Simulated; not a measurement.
A first try at an atomisation energy of BClHO, SMILES O[B]Cl, using the DFT code, driven from Python.

`tae_bclho.py`:
```python
"""Energy to split BClHO into its atoms."""

from collections import Counter
from dataclasses import dataclass

import dft
from ase import Atoms


@dataclass
class Settings:
    basis_set: str = "aug-cc-pVDZ"
    method: str = "ccsd_t"


settings = Settings()


def energy(molecule, charge=0, unpaired=0):
    calc = (
        molecule.calculation()
        .basis(gaussian=settings.basis_set)
        .correlation(settings.method)
        .correlation("mp4")
    )
    if charge:
        calc = calc.charge(charge)
    if unpaired:
        calc = calc.spin("collinear", total=unpaired)
    report = calc.run(threads=1, pin="off").report
    if report["published_state_doubts"]:
        print("  doubts:", report["published_state_doubts"])
    return report["free_energy_ev"]

atoms = Atoms(["O", "B", "Cl", "H"], positions=[
    (0.3695, 0.1363, -0.9296),
    (-0.7263, -0.1471, 0.0252),
    (-0.3419, -1.1124, 1.5241),
    (0.7543, 1.0629, -0.64),
])
bclho = dft.Crystal.molecule_from_ase(atoms)

# unpaired electrons of the ground-state atoms
unpaired = {"O": 2, "B": 1, "Cl": 1, "H": 1}
counts = Counter(site.symbol for site in bclho.cartesian_sites)
atom_energy = {s: energy(dft.Crystal.molecule().atom(s, (0, 0, 0)), 0, unpaired[s]) for s in counts}
whole = energy(bclho, 0, 1)
for s, e in atom_energy.items():
    print(f"{s:2s} x{counts[s]}  {e:14.5f} eV")
print(f"BClHO: {whole:.5f} eV")
split = sum(counts[s] * e for s, e in atom_energy.items()) - whole
print(f"atomisation energy (no zero-point term): {split:.3f} eV, {split / sum(counts.values()):.3f} eV an atom")
```

```console
$ python tae_bclho.py
Traceback (most recent call last):
  File "tae_bclho.py", line 46, in <module>
    atom_energy = {s: energy(dft.Crystal.molecule().atom(s, (0, 0, 0)), 0, unpaired[s]) for s in counts}
                      ~~~~~~^^^^^^^^^^^^^^^^^^^^^^^^^^^^^^^^^^^^^^^^^^^^^^^^^^^^^^^^^^^^^^
  File "tae_bclho.py", line 24, in energy
    .correlation("mp4")
     ~~~~~~~~~~~^^^^^^^
  ...
dft.errors.InputError: .correlation('mp4'): not one of mp2, rpa, ccsd, ccsd_t, bccd, bccd_t, ccsdt, ccsdt_q, ccsdt_q_b, ccsdtq, fci, sc_nevpt2, fic_nevpt4_sd, fic_mrcisd_q, fic_mrcisd_q_relaxed  [correlation.method]
$ echo $?
1
```
(Library frames cut from the traceback.)

Why does it end like this?

The fault: the correlation method isn't served. The change:

```diff
--- before
+++ after
@@ -23,3 +23,2 @@
         .correlation(settings.method)
-        .correlation("mp4")
     )
```

The mended script runs so:

`python tae_bclho.py` gives:
```text
O  x1     -2038.83087 eV
B  x1      -669.15796 eV
Cl x1    -12506.68566 eV
H  x1       -13.58758 eV
BClHO: -15241.03884 eV
atomisation energy (no zero-point term): 12.777 eV, 3.194 eV an atom
```

What to keep in mind:
- Total energies depend on the basis set; only differences at equal settings carry meaning.
- The geometry is a force-field or estimated start, not a minimum of this method, and the basis set is short of its limit. All parts are taken at fixed geometry, without zero-point energy.
- The species is open-shell (spin multiplicity 2).
- In double-zeta sets correlated atomisation energies come out some 10 to 15 % low.
- For Al to Cl the sets with a tight d function, cc-pV(X+d)Z, are usual.
- The whole script took 24 s on 1 thread of Intel(R) Xeon(R) Platinum 8375C CPU @ 2.90GHz (Ice Lake), with other jobs on the host, peak memory 0.53 GiB.

(Lines on the test bed's own set-up are left out of the output.)
